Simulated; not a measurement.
# TiH: one candidate structure, part 3 of 3

Aim: relax TiH from this start, VS type (Pnma, No. 62), and see where it ends.

DFT PBE, scalar-relativistic, plane waves, PAW. The steps go on from the part before.

## 4. Full relaxation (candidate A)

input.yaml reads:

```yaml
crystal:
  lattice:
    - [5.5617131793, 0.0, 0.0]
    - [0.0, 2.7913182049, 0.0]
    - [0.0, 0.0, 4.8022185578]
  atoms:
    - { symbol: Ti, position: [0.124505425, 0.25, 0.7441466023] }
    - { symbol: Ti, position: [0.375494575, 0.75, 0.2441466023] }
    - { symbol: Ti, position: [0.624505425, 0.25, 0.7558533977] }
    - { symbol: Ti, position: [0.875494575, 0.75, 0.2558533977] }
    - { symbol: H, position: [0.1263291844, 0.25, 0.3292373881] }
    - { symbol: H, position: [0.3736708156, 0.75, 0.8292373881] }
    - { symbol: H, position: [0.6263291844, 0.25, 0.1707626119] }
    - { symbol: H, position: [0.8736708156, 0.75, 0.6707626119] }
basis:
  ecutwfc: 420
kpoints:
  mp_grid: { grid: [8, 14, 8] }
hamiltonian:
  xc: pbe
scf:
  occupations: { method: gaussian, width: 0.1 }
output:
  forces: true
  stress: true
  eigenvalues: true
relax:
  adjacent_minimum: "off"
  f_tol: 0.01
  max_steps: 80
  cell: { stress_tol: 0.05 }
```

Run with:

```console
$ dft run input.yaml --threads 1 --pin off --max-ram 2560MiB --backend cpu --events-out ev --progress --plain --runs-dir out
```

Log:

```text
Warning: RAYON_NUM_THREADS=1 ignored (pool sized by the plan → 1); use --threads N
Engine: dft, aarch64-unknown-linux-gnu
Pseudopotentials: kind: paw
Pseudopotential: Ti, paw, valence charge 12, recommended cutoff 420 eV (normal), Ti.paw
Pseudopotential: H, paw, valence charge 1, recommended cutoff 420 eV (normal), H.paw
Functional definition: PBE
  parameter kappa = 0.804
  parameter beta = 0.06672455060314922
  exchange = pbe_x(kappa = kappa, mu = beta*pi^2/3)
  correlation = pbe_c(beta = beta)
Crystal: 8 atoms, lattice volume = 74.552 Å³
Basis set: ecut = 420 eV, 1495 PW (Γ), exchange–correlation on 80×40×72 points (8 copies of the dense FFT grid, shifted against one another)
Bands: 34, of which v1, the nominal top of the filled ones, is band 26 counted from 1 (25 counted from 0)
Symmetry: 8 space group operations
Space group: Pnma (ITA 62), of the structure as read, at distance tolerance 4.2e-5 Å
k-points: 200 of 896
Non-local potential: Ti, projectors of the file, l = 0: 3, l = 1: 2, l = 2: 3, l = 3: 1
Non-local potential: H, projectors of the file, l = 0: 2, l = 1: 1
PAW form: soft (Blöchl's): semilocal exchange-correlation on the pseudo side does not see the compensation charge
PAW one-centre angular grid: Ti, 590 points (default); XC on 64 Gauss nodes
PAW one-centre angular grid: H, 110 points (default); XC on 64 Gauss nodes
Initial density: superposition of atomic densities (neutral atoms: chi_scale 0, normalization atom), corrected by the library's trained network
Initial wavefunctions: pseudopotential atomic-orbital guess
Functional: x = pbe(κ = 0.804, μ = 0.2195149727645171), c = pbe(β = 0.06672455060314922)
SCF iter   1: F=—  HF=-10064.830343 eV  |F-HF|=—  |Δ(HF+E_count)|=         —  Δρ=3.48e-3  dr2=3.23e-3  ethr=1.77e-3  ⟨swp⟩=4.2  Hψ=25830  notcnv=0
preconditioner: auto → Kerker (q_TF=auto, 2.569 Å⁻¹)  [metal: Δε(μ)=0.001 eV  Ē_g=4.697 eV  σ=0.100 eV  W_gap=0.01  n_scr=16 (ndim 8)  ℏωp=19.2 eV  f_vac=0.000  D(μ)=6.82/eV (n_scr^D=74)]
SCF iter   2: F=—  HF=-10064.831717 eV  |F-HF|=—  |Δ(HF+E_count)|=   1.37e-3  Δρ=1.94e-3  dr2=1.12e-3  ethr=6.22e-6  ⟨swp⟩=1.2  Hψ=8462  notcnv=0
SCF iter   3: F=—  HF=-10064.832630 eV  |F-HF|=—  |Δ(HF+E_count)|=   9.13e-4  Δρ=3.23e-4  dr2=5.14e-5  ethr=2.16e-6  ⟨swp⟩=2.0  Hψ=8363  notcnv=0
SCF iter   4: F=—  HF=-10064.832490 eV  |F-HF|=—  |Δ(HF+E_count)|=   1.40e-4  Δρ=5.89e-5  dr2=1.68e-6  ethr=9.88e-8  ⟨swp⟩=2.0  Hψ=7352  notcnv=0
SCF iter   5: F=—  HF=-10064.832491 eV  |F-HF|=—  |Δ(HF+E_count)|=   2.33e-7  Δρ=1.97e-5  dr2=1.76e-7  ethr=3.23e-9  ⟨swp⟩=2.0  Hψ=10822  notcnv=0
SCF iter   6: F=-10064.832491 eV  HF=-10064.832491 eV  |F-HF|=2.56e-9  |Δ(HF+E_count)|=   4.18e-8  Δρ=4.00e-6  dr2=6.24e-9  ethr=1.92e-10  ⟨swp⟩=7.6  Hψ=25885  notcnv=0
SCF 1 converged in 6 iterations: F = -10064.832491 eV  dr2 = 6.24e-9
relax step   1: F+E_penalty+E_count = -10064.83249062 eV  Δ(F+E_penalty+E_count) = +0.000e0 eV  max|allowed force component| = 3.944e-2 eV/Å  Δτ_max = 0.0000 Å  P = +0.092 GPa  Ω = 74.552 Å³  (6 SCF iters, dr2 threshold 1.00e-7 eV, accepted)
Crystal: 8 atoms, lattice volume = 74.674 Å³
Basis set: ecut = 420 eV, 1487 PW (Γ), exchange–correlation on 80×40×72 points (8 copies of the dense FFT grid, shifted against one another)
Initial density: handed on by an earlier stage of this run
Initial wavefunctions: those handed on with the density
iter 1 solved again at ethr=2.97e-6 eV; its pass at ethr=3.10e-3 eV (dr2=1.54e-3 eV) is discarded
SCF iter   1: F=—  HF=-10064.833665 eV  |F-HF|=—  |Δ(HF+E_count)|=         —  Δρ=1.49e-3  dr2=1.51e-3  ethr=2.97e-6  ⟨swp⟩=2.4  Hψ=33251  notcnv=0
preconditioner: auto → Kerker (q_TF=auto, 2.569 Å⁻¹)  [metal: Δε(μ)=0.004 eV  Ē_g=4.692 eV  σ=0.100 eV  W_gap=0.02  n_scr=16 (ndim 8)  ℏωp=19.2 eV  f_vac=0.000  D(μ)=6.78/eV (n_scr^D=74)]
SCF iter   2: F=—  HF=-10064.833462 eV  |F-HF|=—  |Δ(HF+E_count)|=   2.03e-4  Δρ=8.39e-4  dr2=5.89e-4  ethr=2.90e-6  ⟨swp⟩=1.0  Hψ=6800  notcnv=0
SCF iter   3: F=—  HF=-10064.833153 eV  |F-HF|=—  |Δ(HF+E_count)|=   3.09e-4  Δρ=1.42e-4  dr2=2.66e-5  ethr=1.13e-6  ⟨swp⟩=2.0  Hψ=8510  notcnv=0
SCF iter   4: F=—  HF=-10064.833145 eV  |F-HF|=—  |Δ(HF+E_count)|=   8.40e-6  Δρ=5.07e-5  dr2=1.13e-6  ethr=5.12e-8  ⟨swp⟩=2.0  Hψ=8841  notcnv=0
iter 5 did not close the SCF: its close was put off for the readings that it lacked (scf_convergence_deferred on its scf_iter line)
SCF iter   5: F=-10064.833145 eV  HF=-10064.833145 eV  |F-HF|=1.25e-8  |Δ(HF+E_count)|=   1.59e-8  Δρ=1.38e-5  dr2=6.86e-8  ethr=2.18e-9  ⟨swp⟩=3.0  Hψ=12736  notcnv=0
SCF iter   6: F=-10064.833145 eV  HF=-10064.833145 eV  |F-HF|=8.91e-11  |Δ(HF+E_count)|=   4.31e-9  Δρ=2.64e-6  dr2=3.92e-9  ethr=1.32e-10  ⟨swp⟩=2.4  Hψ=20669  notcnv=0
the search or the solves at the SCF's close seem to have found levels that the self-consistency loop had missed (the run counts 1). By its estimate they hold under 1e-12 electrons; where the run keeps them, the occupations were computed again with them
SCF 2 converged in 6 iterations: F = -10064.833145 eV  dr2 = 3.92e-9
relax step   2: F+E_penalty+E_count = -10064.83314498 eV  Δ(F+E_penalty+E_count) = -6.544e-4 eV  max|allowed force component| = 1.771e-2 eV/Å  Δτ_max = 0.0091 Å  P = -0.201 GPa  Ω = 74.674 Å³  energy of the carried Pulay correction = -9.577e-5 eV  (6 SCF iters, dr2 threshold 8.00e-7 eV, accepted)
Crystal: 8 atoms, lattice volume = 74.630 Å³
Basis set: ecut = 420 eV, 1479 PW (Γ), exchange–correlation on 80×40×72 points (8 copies of the dense FFT grid, shifted against one another)
iter 1 solved again at ethr=3.49e-7 eV; its pass at ethr=3.10e-3 eV (dr2=1.82e-4 eV) is discarded
SCF iter   1: F=—  HF=-10064.833509 eV  |F-HF|=—  |Δ(HF+E_count)|=         —  Δρ=8.10e-4  dr2=1.84e-4  ethr=3.49e-7  ⟨swp⟩=3.0  Hψ=32776  notcnv=0
preconditioner: auto → Kerker (q_TF=auto, 2.569 Å⁻¹)  [metal: Δε(μ)=0.001 eV  Ē_g=4.700 eV  σ=0.100 eV  W_gap=0.01  n_scr=16 (ndim 8)  ℏωp=19.2 eV  f_vac=0.000  D(μ)=6.81/eV (n_scr^D=74)]
SCF iter   2: F=—  HF=-10064.833336 eV  |F-HF|=—  |Δ(HF+E_count)|=   1.73e-4  Δρ=4.33e-4  dr2=5.66e-5  ethr=3.49e-7  ⟨swp⟩=1.0  Hψ=6800  notcnv=0
SCF iter   3: F=—  HF=-10064.833340 eV  |F-HF|=—  |Δ(HF+E_count)|=   3.65e-6  Δρ=5.44e-5  dr2=2.34e-6  ethr=1.09e-7  ⟨swp⟩=2.7  Hψ=11030  notcnv=0
iter 4 did not close the SCF: its close was put off for the readings that it lacked (scf_convergence_deferred on its scf_iter line)
SCF iter   4: F=-10064.833339 eV  HF=-10064.833340 eV  |F-HF|=4.87e-8  |Δ(HF+E_count)|=   3.14e-7  Δρ=1.64e-5  dr2=1.41e-7  ethr=4.51e-9  ⟨swp⟩=2.0  Hψ=8840  notcnv=0
iter 5 did not close the SCF: its close was put off for the readings that it lacked (scf_convergence_deferred on its scf_iter line)
SCF iter   5: F=-10064.833339 eV  HF=-10064.833339 eV  |F-HF|=6.37e-9  |Δ(HF+E_count)|=   7.16e-9  Δρ=3.95e-6  dr2=8.35e-9  ethr=2.70e-10  ⟨swp⟩=3.0  Hψ=11624  notcnv=0
SCF iter   6: F=-10064.833339 eV  HF=-10064.833339 eV  |F-HF|=3.46e-11  |Δ(HF+E_count)|=   2.40e-9  Δρ=8.76e-7  dr2=3.33e-10  ethr=1.61e-11  ⟨swp⟩=2.3  Hψ=20264  notcnv=0
SCF 3 converged in 6 iterations: F = -10064.833339 eV  dr2 = 3.33e-10
relax step   3: F+E_penalty+E_count = -10064.83333950 eV  Δ(F+E_penalty+E_count) = -1.945e-4 eV  max|allowed force component| = 1.194e-2 eV/Å  Δτ_max = 0.0048 Å  P = -0.085 GPa  Ω = 74.630 Å³  energy of the carried Pulay correction = -6.124e-5 eV  (6 SCF iters, dr2 threshold 2.15e-7 eV, accepted)
Crystal: 8 atoms, lattice volume = 74.608 Å³
Basis set: ecut = 420 eV, 1471 PW (Γ), exchange–correlation on 80×40×72 points (8 copies of the dense FFT grid, shifted against one another)
iter 1 solved again at ethr=2.21e-7 eV; its pass at ethr=3.10e-3 eV (dr2=1.15e-4 eV) is discarded
SCF iter   1: F=—  HF=-10064.833595 eV  |F-HF|=—  |Δ(HF+E_count)|=         —  Δρ=6.16e-4  dr2=1.14e-4  ethr=2.21e-7  ⟨swp⟩=2.0  Hψ=32728  notcnv=0
preconditioner: auto → Kerker (q_TF=auto, 2.569 Å⁻¹)  [metal: Δε(μ)=0.005 eV  Ē_g=4.704 eV  σ=0.100 eV  W_gap=0.03  n_scr=16 (ndim 8)  ℏωp=19.2 eV  f_vac=0.000  D(μ)=6.81/eV (n_scr^D=74)]
SCF iter   2: F=—  HF=-10064.833603 eV  |F-HF|=—  |Δ(HF+E_count)|=   8.41e-6  Δρ=3.55e-4  dr2=4.08e-5  ethr=2.19e-7  ⟨swp⟩=1.0  Hψ=6800  notcnv=0
SCF iter   3: F=—  HF=-10064.833427 eV  |F-HF|=—  |Δ(HF+E_count)|=   1.76e-4  Δρ=3.06e-5  dr2=5.44e-7  ethr=7.84e-8  ⟨swp⟩=2.4  Hψ=8503  notcnv=0
SCF iter   4: F=—  HF=-10064.833419 eV  |F-HF|=—  |Δ(HF+E_count)|=   8.09e-6  Δρ=1.17e-5  dr2=5.46e-8  ethr=1.05e-9  ⟨swp⟩=2.2  Hψ=8774  notcnv=0
iter 5 did not close the SCF: its close was put off for the readings that it lacked (scf_convergence_deferred on its scf_iter line)
SCF iter   5: F=-10064.833419 eV  HF=-10064.833419 eV  |F-HF|=2.50e-9  |Δ(HF+E_count)|=   1.11e-8  Δρ=2.96e-6  dr2=4.00e-9  ethr=1.05e-10  ⟨swp⟩=2.1  Hψ=9094  notcnv=0
SCF iter   6: F=-10064.833419 eV  HF=-10064.833419 eV  |F-HF|=5.64e-11  |Δ(HF+E_count)|=  9.35e-10  Δρ=7.70e-7  dr2=2.66e-10  ethr=7.68e-12  ⟨swp⟩=1.6  Hψ=20420  notcnv=0
SCF 4 converged in 6 iterations: F = -10064.833419 eV  dr2 = 2.66e-10
relax step   4: F+E_penalty+E_count = -10064.83341918 eV  Δ(F+E_penalty+E_count) = -7.968e-5 eV  max|allowed force component| = 5.665e-3 eV/Å  Δτ_max = 0.0062 Å  P = -0.017 GPa  Ω = 74.608 Å³  energy of the carried Pulay correction = -4.373e-5 eV  (6 SCF iters, dr2 threshold 2.21e-8 eV, accepted)
Initial wavefunctions: pseudopotential atomic-orbital guess (no wavefunctions were taken with the density)
iter 1 solved again at ethr=1.14e-8 eV; its pass at ethr=3.10e-3 eV (dr2=5.95e-6 eV) is discarded
SCF iter   1: F=—  HF=-10064.833630 eV  |F-HF|=—  |Δ(HF+E_count)|=         —  Δρ=5.38e-5  dr2=5.74e-8  ethr=1.14e-8  ⟨swp⟩=3.4  Hψ=41627  notcnv=0
preconditioner: auto → Kerker (q_TF=auto, 2.569 Å⁻¹)  [metal: Δε(μ)=0.004 eV  Ē_g=4.703 eV  σ=0.100 eV  W_gap=0.02  n_scr=16 (ndim 8)  ℏωp=19.2 eV  f_vac=0.000  D(μ)=6.81/eV (n_scr^D=74)]
SCF iter   2: F=—  HF=-10064.833462 eV  |F-HF|=—  |Δ(HF+E_count)|=   1.67e-4  Δρ=2.74e-5  dr2=1.52e-8  ethr=1.10e-10  ⟨swp⟩=2.0  Hψ=12101  notcnv=0
SCF iter   3: F=—  HF=-10064.833464 eV  |F-HF|=—  |Δ(HF+E_count)|=   1.55e-6  Δρ=1.03e-6  dr2=1.48e-10  ethr=2.92e-11  ⟨swp⟩=2.0  Hψ=8021  notcnv=0
iter 4 did not close the SCF: its close was put off for the readings that it lacked (scf_convergence_deferred on its scf_iter line)
SCF iter   4: F=-10064.833464 eV  HF=-10064.833464 eV  |F-HF|=6.37e-11  |Δ(HF+E_count)|=  8.31e-10  Δρ=3.70e-7  dr2=2.10e-11  ethr=1.00e-12  ⟨swp⟩=2.0  Hψ=10062  notcnv=0
iter 5 did not close the SCF: its close was put off for the readings that it lacked (scf_convergence_deferred on its scf_iter line)
SCF iter   5: F=-10064.833464 eV  HF=-10064.833464 eV  |F-HF|=1.09e-11  |Δ(HF+E_count)|=  6.37e-11  Δρ=1.17e-7  dr2=3.46e-12  ethr=1.00e-12  ⟨swp⟩=1.0  Hψ=6800  notcnv=0
iter 6 did not close the SCF: its close was put off for the readings that it lacked (scf_convergence_deferred on its scf_iter line)
SCF iter   6: F=-10064.833464 eV  HF=-10064.833464 eV  |F-HF|=0.00e0  |Δ(HF+E_count)|=  1.09e-11  Δρ=2.80e-8  dr2=2.81e-13  ethr=1.00e-12  ⟨swp⟩=1.0  Hψ=6800  notcnv=0
iter 7 did not close the SCF: its close was put off for the readings that it lacked (scf_convergence_deferred on its scf_iter line)
SCF iter   7: F=-10064.833464 eV  HF=-10064.833464 eV  |F-HF|=0.00e0  |Δ(HF+E_count)|=    0.00e0  Δρ=4.57e-9  dr2=1.35e-14  ethr=1.00e-12  ⟨swp⟩=1.0  Hψ=6800  notcnv=0
SCF iter   8: F=-10064.833464 eV  HF=-10064.833464 eV  |F-HF|=1.82e-12  |Δ(HF+E_count)|=  1.82e-12  Δρ=1.36e-9  dr2=5.61e-16  ethr=1.00e-12  ⟨swp⟩=1.0  Hψ=14429  notcnv=0
SCF 5 converged in 8 iterations: F = -10064.833464 eV  dr2 = 5.61e-16
relax step   5: F+E_penalty+E_count = -10064.83346387 eV  Δ(F+E_penalty+E_count) = -4.469e-5 eV  max|allowed force component| = 5.696e-3 eV/Å  Δτ_max = 0.0000 Å  P = -0.017 GPa  Ω = 74.608 Å³  stress off target by 3.84e-2 GPa  SCF on the basis re-selected at this cell (its energy is not comparable with the rows above)  (8 SCF iters)
basis re-selected at this cell: Δ(F+E_penalty+E_count) = -4.469e-5 eV, ΔP = -0.000 GPa vs the last step (what re-selecting the basis moved, of the pressure what is left beyond the Pulay correction that the steps carried, after the strain that the cell walked since its last selection, with what the two solves' SCF thresholds leave and, on support functions, any second-order correction that the steps lacked; it is no measure of the basis error at this ecutwfc). This SCF's stress stands 3.84e-2 GPa from its target on what of the cell is left free (relax.cell.stress_tol is 5.00e-2 GPa) and its largest allowed force component is 5.70e-3 eV/Å (relax.f_tol is 1.00e-2 eV/Å): within both
SCF converged after 8 iterations
Free energy (F): -10064.833464 eV
Harris-Foulkes:  -10064.833464 eV  (|F-HF|=1.82e-12)
Internal energy: -10064.799398 eV  (E = F + TS)
E sigma→0 (E₀):  -10064.816431 eV
Entropy (-TS):   -0.034066 eV (-4.258 meV/atom)
Fermi energy:    13.227787 eV
--- Per-component energies (eV) ---
  E_band       = -616.268732
  E_kinetic    = 1153.778445
  E_local      = -3278.366163  (includes V_loc(G=0)·N_el)
  E_nonlocal   = 39.554359
  E_hartree    = 1348.947014
  E_xc         = -430.140239
  E_vxc        = -540.279425  (∫ρ·V_xc dr)
  E_paw        = -4194.289654  (= ΣΔE_a)
  E_vpaw       = -688.845802  (= ΣTr[D̂ρ^β])
  E_aug_tail   = -0.004174  (compensation charges beyond the density's cutoff)
  E_ewald      = -4704.278985
  E_smearing   = -0.034066  (= −TS)
  E_closure    = -0.000000  (closes the sum)
  Σ components = -10064.833464   (vs F -10064.833464, Δ=0.00e0)
--- Forces (eV/Å), atoms counted from 1 ---
  atom   1  Ti    -0.00148597     0.00000000     0.00233517
  atom   2  Ti     0.00148597     0.00000000     0.00233517
  atom   3  Ti    -0.00148597    -0.00000000    -0.00233517
  atom   4  Ti     0.00148597     0.00000000    -0.00233517
  atom   5  H     -0.00118962     0.00000000    -0.00569597
  atom   6  H      0.00118962    -0.00000000    -0.00569597
  atom   7  H     -0.00118962     0.00000000     0.00569597
  atom   8  H      0.00118962    -0.00000000     0.00569597
  max |Σ_I F_I| component: 8.67e-19 eV/Å
--- Stress (GPa, compression-positive) ---
       -0.037922       0.000000       0.000000
        0.000000      -0.038419       0.000000
        0.000000       0.000000       0.025926
  P = ⅓ Tr σ = -0.0168 GPa (-0.168 kbar)
--- Band table (eV; the first three rows and the last of 200) ---
  k-point 0: bands = ["-43.4063", "-43.3297", "-43.2945", "-43.2931", "-19.9779", "-19.9460", "-19.8415", "-19.5960", "-19.5840", "-19.4287", "-19.4237", "-19.3949", "-19.3302", "-19.3241", "-19.3224", "-19.3088", "3.8476", "6.4218", "7.4023", "7.7529", "11.6444", "11.8062", "11.9072", "11.9904", "12.1369", "12.9859", "13.0256", "14.0663", "14.4442", "14.6612", "14.6861", "14.8615", "15.8369", "15.8813"]
  k-point 1: bands = ["-43.4035", "-43.3327", "-43.2944", "-43.2932", "-19.9811", "-19.9559", "-19.8317", "-19.5855", "-19.5745", "-19.4461", "-19.4202", "-19.3916", "-19.3340", "-19.3238", "-19.3224", "-19.3122", "3.9441", "6.3112", "7.5172", "7.8081", "11.3585", "11.4522", "11.7349", "12.4019", "12.4032", "12.9281", "12.9366", "13.9391", "14.4547", "14.6269", "14.7203", "14.8533", "15.9104", "15.9536"]
  k-point 2: bands = ["-43.3952", "-43.3411", "-43.2942", "-43.2933", "-19.9920", "-19.9782", "-19.7958", "-19.5622", "-19.5534", "-19.4953", "-19.4102", "-19.3824", "-19.3443", "-19.3234", "-19.3225", "-19.3218", "4.2204", "6.0277", "7.7838", "7.9566", "10.8155", "10.9505", "11.8517", "12.6528", "12.7126", "12.7696", "12.7802", "13.6259", "14.4342", "14.5056", "14.8950", "14.9329", "16.0654", "16.1059"]
  k-point 199: bands = ["-43.2618", "-43.2618", "-43.2618", "-43.2618", "-19.9304", "-19.9304", "-19.9304", "-19.9304", "-19.5887", "-19.5887", "-19.5887", "-19.5887", "-19.5123", "-19.5123", "-19.5123", "-19.5123", "7.4497", "7.4497", "7.4497", "7.4497", "11.4553", "11.4553", "11.4553", "11.4553", "13.6738", "13.6738", "13.6738", "13.6738", "14.1993", "14.1993", "14.1993", "14.1993", "16.3333", "16.3333"]
--- Relaxed structure (4 steps of the walk, 4 accepted, 1 SCFs on fresh bases) ---
  F+E_penalty+E_count = -10064.83346387 eV   max|allowed force component| = 5.696e-3 eV/Å   (the final SCF, on the basis selected at the relaxed cell)
  cell:  # Å, volume = 74.6079 Å³
    - [5.549385610857821, 0.0, 0.0]
    - [0.0, 2.7859489837764473, 0.0]
    - [0.0, 0.0, 4.825772349950992]
  atoms:
    - { symbol: Ti, position: [0.12436099305648955, 0.25, 0.7455132533889294] }
    - { symbol: Ti, position: [0.3756390069435105, 0.7500000000000001, 0.2455132533889294] }
    - { symbol: Ti, position: [0.6243609930564895, 0.25, 0.7544867466110706] }
    - { symbol: Ti, position: [0.8756390069435105, 0.7500000000000001, 0.25448674661107057] }
    - { symbol: H, position: [0.1261700560807736, 0.25, 0.3317839604430167] }
    - { symbol: H, position: [0.37382994391922636, 0.7500000000000001, 0.8317839604430167] }
    - { symbol: H, position: [0.6261700560807736, 0.25, 0.16821603955698328] }
    - { symbol: H, position: [0.8738299439192263, 0.7500000000000001, 0.6682160395569833] }
```

Run time: 2.2 min. Hardware: 1 thread of Arm Neoverse V2, shared host; peak memory 0.63 GiB.

Relaxation path:

```
step  energy from step 1 (eV/cell)  largest force component (eV/Å)  pressure (GPa)  volume (Å³)
   1                        0.0000                          0.0394            0.09        74.55
   2                       -0.0007                          0.0177           -0.20        74.67
   3                       -0.0008                          0.0119           -0.09        74.63
   4                       -0.0009                          0.0057           -0.02        74.61
   5                       -0.0010                          0.0057           -0.02        74.61
```

Step 1 is the start. Step 5 repeats the geometry before it on a plane-wave basis chosen anew for that cell, so its energy need not be comparable with the rows above.

|  | before | after | change |
| --- | --- | --- | --- |
| a (Å) | 5.562 | 5.549 | -0.2 % |
| b (Å) | 2.791 | 2.786 | -0.2 % |
| c (Å) | 4.802 | 4.826 | +0.5 % |
| volume (Å³/atom) | 9.32 | 9.33 | +0.1 % |
| shortest distance (Å) | 1.993 | 1.997 | +0.2 % |
| space group (0.01 Å) | Pnma | Pnma | same |

Forces and stress were held to the start's 8 operations: a distortion of lower symmetry was not tested.

## 5. Results

This closing draws on all 3 parts.

Formation energies count from the elements, computed with the same settings in runs not shown here.

Rows marked E are candidates relaxed earlier by the same steps.

| candidate | start | space group at the end | atoms | volume (Å³/atom) | energy above the lowest (meV/atom) | gap on the mesh (eV) | formation energy (eV/atom) |
| --- | --- | --- | --- | --- | --- | --- | --- |
| E1 | MnAs type (Pnma, No. 62) | Pnma | 8 | 9.32 | 0.0 | 0.00 | -0.333 |
| A | VS type (Pnma, No. 62) | Pnma | 8 | 9.33 | 0.0 | 0.00 | -0.333 |

In words: E1 and A end within 0.1 meV/atom of each other in the same space group, most likely the same structure. The ranking holds among these candidates alone. With -0.33 eV/atom the lowest lies under the elements, which doesn't yet make it stable against other compounds of them.
